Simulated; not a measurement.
# MgZn6: a trial structure relaxed, part 4 of 4

Aim: relax a trial structure of MgZn6 and see where it ends.

DFT PBE, scalar-relativistic, plane waves, PAW. Earlier steps stand in the parts before.

## Step 5: Changing settings: mp_grid.grid [4, 4, 4]

input.yaml reads:

```yaml
crystal:
  lattice:
    - [6.1199532672, 0.0, 0.0]
    - [0.0, 6.1199532672, 0.0]
    - [0.0, 0.0, 6.1199532672]
  atoms:
    - { symbol: Mg, position: [0.0, 0.0, 0.0] }
    - { symbol: Zn, position: [0.1939633561, 0.5, 0.5] }
    - { symbol: Zn, position: [0.5, 0.1939633561, 0.5] }
    - { symbol: Zn, position: [0.8060366439, 0.5, 0.5] }
    - { symbol: Zn, position: [0.5, 0.8060366439, 0.5] }
    - { symbol: Zn, position: [0.5, 0.5, 0.1939633561] }
    - { symbol: Zn, position: [0.5, 0.5, 0.8060366439] }
basis:
  ecutwfc: 420
kpoints:
  mp_grid: { grid: [4, 4, 4] }
hamiltonian:
  xc: pbe
scf:
  occupations: { method: gaussian, width: 0.1 }
output:
  forces: true
  eigenvalues: true
  stress: true
relax:
  adjacent_minimum: "off"
  f_tol: 0.01
  max_steps: 80
  cell: { stress_tol: 0.05 }
```

Run with:

```bash
$ dft run input.yaml --threads 1 --pin off --max-ram 2048MiB --backend cpu --events-out ev --progress --plain --runs-dir out
```

What it wrote:

```text
Warning: RAYON_NUM_THREADS=1 ignored (pool sized by the plan → 1); use --threads N
The last accepted step is kept in <dir> (removed where the run ends without a failure and the disk answers)
Engine: dft, x86_64-unknown-linux-gnu
Pseudopotentials: kind: paw
Pseudopotential: Mg, paw, valence charge 10, recommended cutoff 420 eV (normal), Mg.paw
Pseudopotential: Zn, paw, valence charge 12, recommended cutoff 420 eV (normal), Zn.paw
Functional definition: PBE
  parameter kappa = 0.804
  parameter beta = 0.06672455060314922
  exchange = pbe_x(kappa = kappa, mu = beta*pi^2/3)
  correlation = pbe_c(beta = beta)
Crystal: 7 atoms, lattice volume = 229.216 Å³
Basis set: ecut = 420 eV, 4457 PW (Γ), exchange–correlation on 90×90×90 points (8 copies of the dense FFT grid, shifted against one another)
Bands: 50, of which v1, the nominal top of the filled ones, is band 41 counted from 1 (40 counted from 0)
Symmetry: 48 space group operations
Space group: Pm-3m (ITA 221), of the structure as read, at distance tolerance 6.1e-5 Å
k-points: 10 of 64
Non-local potential: Mg, projectors of the file, l = 0: 3, l = 1: 2, l = 2: 1
Non-local potential: Zn, projectors of the file, l = 0: 2, l = 1: 2, l = 2: 3, l = 3: 1
PAW form: soft (Blöchl's): semilocal exchange-correlation on the pseudo side does not see the compensation charge
PAW one-centre angular grid: Mg, 110 points (default); XC on 64 Gauss nodes
PAW one-centre angular grid: Zn, 590 points (default); XC on 64 Gauss nodes
Initial density: superposition of atomic densities (neutral atoms: chi_scale 0, normalization atom), corrected by the library's trained network
Initial wavefunctions: pseudopotential atomic-orbital guess
Functional: x = pbe(κ = 0.804, μ = 0.2195149727645171), c = pbe(β = 0.06672455060314922)
SCF iter   1: F=—  HF=-21833.719963 eV  |F-HF|=—  |Δ(HF+E_count)|=         —  Δρ=1.71e-3  dr2=1.89e-2  ethr=1.77e-3  ⟨swp⟩=9.5  Hψ=2424  notcnv=0  defer=2
preconditioner: auto → LDOS  [metal: Δε(μ)=0.102 eV  Ē_g=8.775 eV  σ=0.100 eV  W_gap=0.47  n_scr=56 (ndim 8)  ℏωp=21.1 eV  f_vac=0.135  D(μ)=6.19/eV (n_scr^D=32)  β→1.0]
SCF iter   2: F=—  HF=-21833.719875 eV  |F-HF|=—  |Δ(HF+E_count)|=   8.80e-5  Δρ=2.02e-3  dr2=5.75e-3  ethr=2.31e-5  ⟨swp⟩=2.0  Hψ=970  notcnv=0  defer=7
SCF iter   3: F=—  HF=-21833.719787 eV  |F-HF|=—  |Δ(HF+E_count)|=   8.85e-5  Δρ=1.29e-3  dr2=2.27e-3  ethr=7.02e-6  ⟨swp⟩=2.0  Hψ=841  notcnv=0  defer=7
SCF iter   4: F=—  HF=-21833.718740 eV  |F-HF|=—  |Δ(HF+E_count)|=   1.05e-3  Δρ=2.64e-4  dr2=1.88e-4  ethr=2.77e-6  ⟨swp⟩=2.0  Hψ=788  notcnv=0  defer=7
SCF iter   5: F=—  HF=-21833.718743 eV  |F-HF|=—  |Δ(HF+E_count)|=   3.15e-6  Δρ=1.02e-4  dr2=1.58e-5  ethr=2.30e-7  ⟨swp⟩=2.0  Hψ=842  notcnv=0  defer=7
SCF iter   6: F=—  HF=-21833.718727 eV  |F-HF|=—  |Δ(HF+E_count)|=   1.59e-5  Δρ=2.38e-5  dr2=1.09e-6  ethr=1.93e-8  ⟨swp⟩=2.0  Hψ=842  notcnv=0  defer=7
SCF iter   7: F=-21833.718728 eV  HF=-21833.718728 eV  |F-HF|=1.00e-8  |Δ(HF+E_count)|=   6.66e-7  Δρ=3.20e-6  dr2=2.00e-8  ethr=1.22e-10  ⟨swp⟩=8.5  Hψ=2535  notcnv=0
SCF 1 converged in 7 iterations: F = -21833.718728 eV  dr2 = 2.00e-8
relax step   1: F+E_penalty+E_count = -21833.71872771 eV  Δ(F+E_penalty+E_count) = +0.000e0 eV  max|allowed force component| = 9.118e-3 eV/Å  Δτ_max = 0.0000 Å  P = -0.186 GPa  Ω = 229.216 Å³  (7 SCF iters, dr2 threshold 1.00e-7 eV, accepted)
Crystal: 7 atoms, lattice volume = 228.405 Å³
Initial density: handed on by an earlier stage of this run
Initial wavefunctions: those handed on with the density
iter 1 solved again at ethr=5.07e-8 eV; its pass at ethr=3.10e-3 eV (dr2=4.16e-5 eV) is discarded
SCF iter   1: F=—  HF=-21833.719742 eV  |F-HF|=—  |Δ(HF+E_count)|=         —  Δρ=1.96e-4  dr2=6.53e-5  ethr=5.07e-8  ⟨swp⟩=2.3  Hψ=2230  notcnv=0
preconditioner: auto → LDOS  [metal: Δε(μ)=0.099 eV  Ē_g=8.774 eV  σ=0.100 eV  W_gap=0.46  n_scr=56 (ndim 8)  ℏωp=21.1 eV  f_vac=0.131  D(μ)=6.31/eV (n_scr^D=32)  β→1.0]
SCF iter   2: F=—  HF=-21833.719771 eV  |F-HF|=—  |Δ(HF+E_count)|=   2.91e-5  Δρ=3.15e-4  dr2=1.22e-4  ethr=5.07e-8  ⟨swp⟩=2.0  Hψ=872  notcnv=0
SCF iter   3: F=—  HF=-21833.719716 eV  |F-HF|=—  |Δ(HF+E_count)|=   5.50e-5  Δρ=5.10e-5  dr2=3.65e-6  ethr=5.07e-8  ⟨swp⟩=2.0  Hψ=871  notcnv=0
SCF iter   4: F=-21833.719714 eV  HF=-21833.719714 eV  |F-HF|=4.05e-8  |Δ(HF+E_count)|=   2.28e-6  Δρ=5.12e-6  dr2=5.50e-8  ethr=1.06e-10  ⟨swp⟩=3.3  Hψ=2227  notcnv=0
SCF 2 converged in 4 iterations: F = -21833.719714 eV  dr2 = 5.50e-8
relax step   2: F+E_penalty+E_count = -21833.71971423 eV  Δ(F+E_penalty+E_count) = -9.865e-4 eV  max|allowed force component| = 8.814e-3 eV/Å  Δτ_max = 0.0001 Å  P = -0.129 GPa  Ω = 228.405 Å³  energy of the carried Pulay correction = +1.814e-4 eV  (4 SCF iters, dr2 threshold 8.66e-8 eV, accepted)
Crystal: 7 atoms, lattice volume = 226.582 Å³
Basis set: ecut = 420 eV, 4385 PW (Γ), exchange–correlation on 90×90×90 points (8 copies of the dense FFT grid, shifted against one another)
iter 1 solved again at ethr=2.82e-7 eV; its pass at ethr=3.10e-3 eV (dr2=2.31e-4 eV) is discarded
SCF iter   1: F=—  HF=-21833.720632 eV  |F-HF|=—  |Δ(HF+E_count)|=         —  Δρ=4.23e-4  dr2=3.14e-4  ethr=2.82e-7  ⟨swp⟩=2.7  Hψ=2327  notcnv=0
preconditioner: auto → LDOS  [metal: Δε(μ)=0.093 eV  Ē_g=8.789 eV  σ=0.100 eV  W_gap=0.45  n_scr=32 (ndim 8)  ℏωp=21.2 eV  f_vac=0.129  D(μ)=6.50/eV (n_scr^D=32)  β→1.0]
SCF iter   2: F=—  HF=-21833.720786 eV  |F-HF|=—  |Δ(HF+E_count)|=   1.53e-4  Δρ=6.62e-4  dr2=5.34e-4  ethr=2.82e-7  ⟨swp⟩=2.0  Hψ=872  notcnv=0  recentre
SCF iter   3: F=—  HF=-21833.720547 eV  |F-HF|=—  |Δ(HF+E_count)|=   2.39e-4  Δρ=1.37e-4  dr2=3.31e-5  ethr=2.82e-7  ⟨swp⟩=2.0  Hψ=871  notcnv=0
SCF iter   4: F=—  HF=-21833.720512 eV  |F-HF|=—  |Δ(HF+E_count)|=   3.45e-5  Δρ=2.53e-5  dr2=7.25e-7  ethr=4.04e-8  ⟨swp⟩=2.1  Hψ=813  notcnv=0
SCF iter   5: F=—  HF=-21833.720513 eV  |F-HF|=—  |Δ(HF+E_count)|=   9.13e-7  Δρ=4.71e-6  dr2=4.83e-8  ethr=8.84e-10  ⟨swp⟩=2.0  Hψ=874  notcnv=0
SCF iter   6: F=-21833.720513 eV  HF=-21833.720513 eV  |F-HF|=2.15e-9  |Δ(HF+E_count)|=   1.20e-8  Δρ=1.24e-6  dr2=2.74e-9  ethr=5.09e-11  ⟨swp⟩=4.0  Hψ=1730  notcnv=0
SCF 3 converged in 6 iterations: F = -21833.720513 eV  dr2 = 2.74e-9
relax step   3: F+E_penalty+E_count = -21833.72051311 eV  Δ(F+E_penalty+E_count) = -7.989e-4 eV  max|allowed force component| = 4.824e-2 eV/Å  Δτ_max = 0.0032 Å  P = -0.003 GPa  Ω = 226.582 Å³  energy of the carried Pulay correction = +5.920e-4 eV  (6 SCF iters, dr2 threshold 4.18e-8 eV, accepted)
Crystal: 7 atoms, lattice volume = 226.164 Å³
iter 1 solved again at ethr=3.59e-8 eV; its pass at ethr=3.10e-3 eV (dr2=2.94e-5 eV) is discarded
SCF iter   1: F=—  HF=-21833.720866 eV  |F-HF|=—  |Δ(HF+E_count)|=         —  Δρ=1.68e-4  dr2=4.33e-5  ethr=3.59e-8  ⟨swp⟩=2.9  Hψ=2402  notcnv=0
preconditioner: auto → LDOS  [metal: Δε(μ)=0.091 eV  Ē_g=8.801 eV  σ=0.100 eV  W_gap=0.44  n_scr=32 (ndim 8)  ℏωp=21.2 eV  f_vac=0.129  D(μ)=6.59/eV (n_scr^D=32)  β→1.0]
SCF iter   2: F=—  HF=-21833.720880 eV  |F-HF|=—  |Δ(HF+E_count)|=   1.38e-5  Δρ=2.46e-4  dr2=7.31e-5  ethr=3.59e-8  ⟨swp⟩=2.0  Hψ=873  notcnv=0
SCF iter   3: F=—  HF=-21833.720848 eV  |F-HF|=—  |Δ(HF+E_count)|=   3.21e-5  Δρ=5.30e-5  dr2=3.85e-6  ethr=3.59e-8  ⟨swp⟩=2.0  Hψ=871  notcnv=0
SCF iter   4: F=-21833.720846 eV  HF=-21833.720846 eV  |F-HF|=1.34e-8  |Δ(HF+E_count)|=   2.03e-6  Δρ=7.30e-6  dr2=1.11e-7  ethr=1.77e-10  ⟨swp⟩=3.1  Hψ=2200  notcnv=0
SCF 4 converged in 4 iterations: F = -21833.720846 eV  dr2 = 1.11e-7
relax step   4: F+E_penalty+E_count = -21833.72084569 eV  Δ(F+E_penalty+E_count) = -3.326e-4 eV  max|allowed force component| = 2.199e-2 eV/Å  Δτ_max = 0.0036 Å  P = +0.036 GPa  Ω = 226.164 Å³  energy of the carried Pulay correction = +6.865e-4 eV  (4 SCF iters, dr2 threshold 1.45e-7 eV, accepted)
Crystal: 7 atoms, lattice volume = 226.593 Å³
iter 1 solved again at ethr=1.93e-8 eV; its pass at ethr=3.10e-3 eV (dr2=1.58e-5 eV) is discarded
SCF iter   1: F=—  HF=-21833.720886 eV  |F-HF|=—  |Δ(HF+E_count)|=         —  Δρ=1.20e-4  dr2=2.24e-5  ethr=1.93e-8  ⟨swp⟩=2.9  Hψ=2303  notcnv=0
preconditioner: auto → LDOS  [metal: Δε(μ)=0.093 eV  Ē_g=8.801 eV  σ=0.100 eV  W_gap=0.45  n_scr=32 (ndim 8)  ℏωp=21.2 eV  f_vac=0.129  D(μ)=6.51/eV (n_scr^D=32)  β→1.0]
SCF iter   2: F=—  HF=-21833.720890 eV  |F-HF|=—  |Δ(HF+E_count)|=   4.45e-6  Δρ=1.86e-4  dr2=4.25e-5  ethr=1.93e-8  ⟨swp⟩=2.0  Hψ=872  notcnv=0
SCF iter   3: F=—  HF=-21833.720871 eV  |F-HF|=—  |Δ(HF+E_count)|=   1.91e-5  Δρ=3.03e-5  dr2=1.26e-6  ethr=1.93e-8  ⟨swp⟩=2.0  Hψ=871  notcnv=0
SCF iter   4: F=-21833.720870 eV  HF=-21833.720870 eV  |F-HF|=6.99e-9  |Δ(HF+E_count)|=   8.50e-7  Δρ=2.81e-6  dr2=1.63e-8  ethr=3.69e-11  ⟨swp⟩=3.3  Hψ=2230  notcnv=0
SCF 5 converged in 4 iterations: F = -21833.720870 eV  dr2 = 1.63e-8
relax step   5: F+E_penalty+E_count = -21833.72087006 eV  Δ(F+E_penalty+E_count) = -2.437e-5 eV  max|allowed force component| = 1.697e-4 eV/Å  Δτ_max = 0.0011 Å  P = +0.001 GPa  Ω = 226.593 Å³  energy of the carried Pulay correction = +5.895e-4 eV  (4 SCF iters, dr2 threshold 3.02e-8 eV, accepted)
Initial wavefunctions: pseudopotential atomic-orbital guess (no wavefunctions were taken with the density)
iter 1 solved again at ethr=7.08e-7 eV; its pass at ethr=3.10e-3 eV (dr2=5.80e-4 eV) is discarded
SCF iter   1: F=—  HF=-21833.720309 eV  |F-HF|=—  |Δ(HF+E_count)|=         —  Δρ=1.28e-5  dr2=1.14e-7  ethr=7.08e-7  ⟨swp⟩=2.5  Hψ=3426  notcnv=0
eigensolver tolerance schedule: the retry pair's looser diagonalisation over-reported the residual by 5078.14 of it (diagonalisation noise at an unbounded share of the residual, at the tolerance the schedule requests for it); recorded, not acted on — ethr = c·dr2/N_el stays at c = 1.0e-1
preconditioner: auto → LDOS  [metal: Δε(μ)=0.093 eV  Ē_g=8.799 eV  σ=0.100 eV  W_gap=0.45  n_scr=32 (ndim 8)  ℏωp=21.2 eV  f_vac=0.129  D(μ)=6.52/eV (n_scr^D=32)  β→1.0]
SCF iter   2: F=—  HF=-21833.720283 eV  |F-HF|=—  |Δ(HF+E_count)|=   2.67e-5  Δρ=3.71e-5  dr2=1.72e-6  ethr=1.39e-10  ⟨swp⟩=3.0  Hψ=1275  notcnv=0
SCF iter   3: F=—  HF=-21833.720282 eV  |F-HF|=—  |Δ(HF+E_count)|=   5.47e-7  Δρ=2.78e-5  dr2=9.64e-7  ethr=1.39e-10  ⟨swp⟩=3.0  Hψ=1176  notcnv=0
SCF iter   4: F=—  HF=-21833.720282 eV  |F-HF|=—  |Δ(HF+E_count)|=   4.09e-7  Δρ=1.12e-5  dr2=1.55e-7  ethr=1.39e-10  ⟨swp⟩=2.0  Hψ=870  notcnv=0
SCF iter   5: F=—  HF=-21833.720282 eV  |F-HF|=—  |Δ(HF+E_count)|=   7.55e-8  Δρ=2.29e-6  dr2=6.52e-9  ethr=1.39e-10  ⟨swp⟩=2.1  Hψ=831  notcnv=0
SCF iter   6: F=—  HF=-21833.720282 eV  |F-HF|=—  |Δ(HF+E_count)|=   3.08e-9  Δρ=2.64e-7  dr2=8.08e-11  ethr=7.95e-12  ⟨swp⟩=2.0  Hψ=820  notcnv=0
SCF iter   7: F=-21833.720282 eV  HF=-21833.720282 eV  |F-HF|=7.28e-12  |Δ(HF+E_count)|=  2.18e-11  Δρ=1.70e-8  dr2=7.46e-13  ethr=1.00e-12  ⟨swp⟩=4.4  Hψ=1766  notcnv=0
SCF 6 converged in 7 iterations: F = -21833.720282 eV  dr2 = 7.46e-13
relax step   6: F+E_penalty+E_count = -21833.72028170 eV  Δ(F+E_penalty+E_count) = +5.884e-4 eV  max|allowed force component| = 9.474e-5 eV/Å  Δτ_max = 0.0000 Å  P = +0.001 GPa  Ω = 226.593 Å³  stress off target by 1.48e-3 GPa  SCF on the basis re-selected at this cell (its energy is not comparable with the rows above)  (7 SCF iters)
basis re-selected at this cell: Δ(F+E_penalty+E_count) = +5.884e-4 eV, ΔP = +0.000 GPa vs the last step (what re-selecting the basis moved, of the pressure what is left beyond the Pulay correction that the steps carried, after the strain that the cell walked since its last selection, with what the two solves' SCF thresholds leave and, on support functions, any second-order correction that the steps lacked; it is no measure of the basis error at this ecutwfc). This SCF's stress stands 1.48e-3 GPa from its target on what of the cell is left free (relax.cell.stress_tol is 5.00e-2 GPa) and its largest allowed force component is 9.47e-5 eV/Å (relax.f_tol is 1.00e-2 eV/Å): within both
SCF converged after 7 iterations
Free energy (F): -21833.720282 eV
Harris-Foulkes:  -21833.720282 eV  (|F-HF|=7.28e-12)
Internal energy: -21833.687706 eV  (E = F + TS)
E sigma→0 (E₀):  -21833.703994 eV
Entropy (-TS):   -0.032576 eV (-4.654 meV/atom)
Fermi energy:    3.089919 eV
--- Per-component energies (eV) ---
  E_band       = -632.169745
  E_kinetic    = 852.871374
  E_local      = -16409.585077  (includes V_loc(G=0)·N_el)
  E_nonlocal   = 3758.799935
  E_hartree    = 6941.445191
  E_xc         = -846.719915
  E_vxc        = -340.646869  (∫ρ·V_xc dr)
  E_paw        = -11239.482366  (= ΣΔE_a)
  E_vpaw       = -2376.497278  (= ΣTr[D̂ρ^β])
  E_aug_tail   = -0.002249  (compensation charges beyond the density's cutoff)
  E_ewald      = -4891.014599
  E_smearing   = -0.032576  (= −TS)
  E_closure    = -0.000000  (closes the sum)
  Σ components = -21833.720282   (vs F -21833.720282, Δ=0.00e0)
--- Forces (eV/Å), atoms counted from 1 ---
  atom   1  Mg     0.00000000     0.00000000     0.00000000
  atom   2  Zn     0.00009474    -0.00000000     0.00000000
  atom   3  Zn     0.00000000     0.00009474     0.00000000
  atom   4  Zn    -0.00009474     0.00000000    -0.00000000
  atom   5  Zn    -0.00000000    -0.00009474    -0.00000000
  atom   6  Zn    -0.00000000    -0.00000000     0.00009474
  atom   7  Zn     0.00000000     0.00000000    -0.00009474
  max |Σ_I F_I| component: 4.60e-17 eV/Å
--- Stress (GPa, compression-positive) ---
        0.001484       0.000000      -0.000000
        0.000000       0.001484      -0.000000
       -0.000000      -0.000000       0.001484
  P = ⅓ Tr σ = 0.0015 GPa (0.015 kbar)
--- Band table (eV; the first three rows and the last of 10) ---
  k-point 0: bands = ["-73.7485", "-40.5109", "-40.5109", "-40.5109", "-5.5925", "-4.5712", "-4.5712", "-4.5712", "-4.3468", "-4.3468", "-4.3078", "-4.3078", "-4.3078", "-4.2412", "-4.2412", "-4.2412", "-4.2326", "-4.2326", "-4.2070", "-3.9066", "-3.9066", "-3.9066", "-3.8328", "-3.8328", "-3.8328", "-3.8264", "-3.7784", "-3.7784", "-3.6879", "-3.6559", "-3.6559", "-3.6559", "-3.4263", "-3.4263", "-3.4263", "0.4389", "0.4389", "0.5726", "0.5726", "0.5726", "1.1417", "3.3013", "5.5414", "5.5414", "5.5414", "5.9656", "5.9656", "5.9656", "6.6034", "6.6034"]
  k-point 1: bands = ["-73.7485", "-40.5109", "-40.5109", "-40.5109", "-5.4962", "-4.6546", "-4.5484", "-4.5484", "-4.3917", "-4.3917", "-4.3460", "-4.3335", "-4.3000", "-4.2601", "-4.2337", "-4.2226", "-4.1993", "-4.1536", "-4.1536", "-3.9412", "-3.9412", "-3.8837", "-3.8623", "-3.7936", "-3.7784", "-3.7757", "-3.7757", "-3.7493", "-3.6733", "-3.6552", "-3.6552", "-3.6464", "-3.4937", "-3.4937", "-3.4263", "-0.9648", "0.4686", "0.7320", "0.7320", "1.0370", "2.6416", "2.9857", "4.3216", "4.3216", "5.6015", "5.9147", "6.2170", "6.4359", "6.4359", "7.6336"]
  k-point 2: bands = ["-73.7485", "-40.5109", "-40.5109", "-40.5109", "-5.3748", "-4.7573", "-4.4969", "-4.4969", "-4.4708", "-4.4708", "-4.3453", "-4.3249", "-4.2882", "-4.2675", "-4.2415", "-4.2373", "-4.1753", "-4.0897", "-4.0897", "-3.9758", "-3.9758", "-3.8910", "-3.8441", "-3.8262", "-3.7784", "-3.6794", "-3.6794", "-3.6617", "-3.6601", "-3.6522", "-3.6522", "-3.6207", "-3.6116", "-3.6116", "-3.4263", "-1.5964", "0.4994", "0.9240", "0.9240", "1.2913", "2.3048", "3.6780", "3.6780", "4.5992", "5.5073", "5.6669", "6.0535", "7.0825", "7.0825", "7.1228"]
  k-point 9: bands = ["-73.7485", "-40.5109", "-40.5109", "-40.5109", "-4.6277", "-4.6277", "-4.6277", "-4.6131", "-4.6131", "-4.6131", "-4.5735", "-4.3036", "-4.1442", "-4.1442", "-4.1336", "-4.1336", "-4.1336", "-4.1280", "-4.1280", "-4.1280", "-3.9246", "-3.9246", "-3.9246", "-3.9018", "-3.9018", "-3.9018", "-3.8557", "-3.8557", "-3.6167", "-3.5482", "-3.5482", "-3.5482", "-3.4607", "-3.4607", "-3.3096", "-1.1049", "-1.1049", "-1.1049", "2.1744", "2.3620", "2.3620", "2.3620", "5.2940", "5.2940", "5.2940", "7.0283", "7.0283", "7.5879", "7.5879", "7.5879"]
--- Relaxed structure (5 steps of the walk, 5 accepted, 1 SCFs on fresh bases) ---
  F+E_penalty+E_count = -21833.72028170 eV   max|allowed force component| = 9.474e-5 eV/Å   (the final SCF, on the basis selected at the relaxed cell)
  cell:  # Å, volume = 226.5930 Å³
    - [6.096522563845926, 1.364200377274292e-34, -1.6049416203226967e-35]
    - [2.4074124304840454e-35, 6.096522563845926, 1.2839532962581572e-34]
    - [-3.209883240645393e-35, 1.2839532962581572e-34, 6.096522563845926]
  atoms:
    - { symbol: Mg, position: [-1.2654183608794848e-20, -7.339426493101062e-20, -1.0756056067475679e-20] }
    - { symbol: Zn, position: [0.19382126247539697, 0.5, 0.5] }
    - { symbol: Zn, position: [0.5, 0.19382126247539697, 0.5] }
    - { symbol: Zn, position: [0.8061787375246031, 0.5, 0.5] }
    - { symbol: Zn, position: [0.5, 0.8061787375246031, 0.5] }
    - { symbol: Zn, position: [0.5, 0.5, 0.19382126247539697] }
    - { symbol: Zn, position: [0.5, 0.5, 0.8061787375246031] }
```

Run time: 55 s. Hardware: 1 thread of Intel Xeon Platinum 8488C (Sapphire Rapids), shared host; peak memory 0.54 GiB.

| run | ending | energy change | pressure (GPa) | gap (eV) | force (eV/Å) | cycles | time |
| --- | --- | --- | --- | --- | --- | --- | --- |
| step 4 | converged | 0 | 0.0 | 0.00 | 0.01 | - | 81 s |
| variant | converged | +51.1 meV/atom | 0.0 | 0.00 | 0.00 | - | 55 s |

Changing the k-point mesh moves the energy by +51.1 meV/atom, and the final volume goes from 221.44 to 226.59 Å³. The energy is not variational in the mesh, so the sign tells nothing. Cost: 55 s against 81 s. These settings are too coarse to quote as the system's properties.

## Step 6: Results

What follows sums up all 4 parts. Changes of volume or cell count from the first structure of part 1.

| quantity | value |
| --- | --- |
| symmetry at the end (tolerance 0.05 Å) | space group Pm-3m (No. 221) |
| conventional cell | a = 6.050 Å, b = 6.050 Å, c = 6.050 Å, α = 90.00°, β = 90.00°, γ = 90.00° |
| volume | 31.63 Å³/atom |
| energy over the elements | +0.56 eV/atom |
| gap on the mesh | none (metal) |

The space group Pm-3m (No. 221) is kept, and the volume per atom grows by 106.9 % from the first guess. The formation energy is positive, so the separate elements lie lower. No finished test with a distortion of lower symmetry is shown, so the end may be a saddle point.
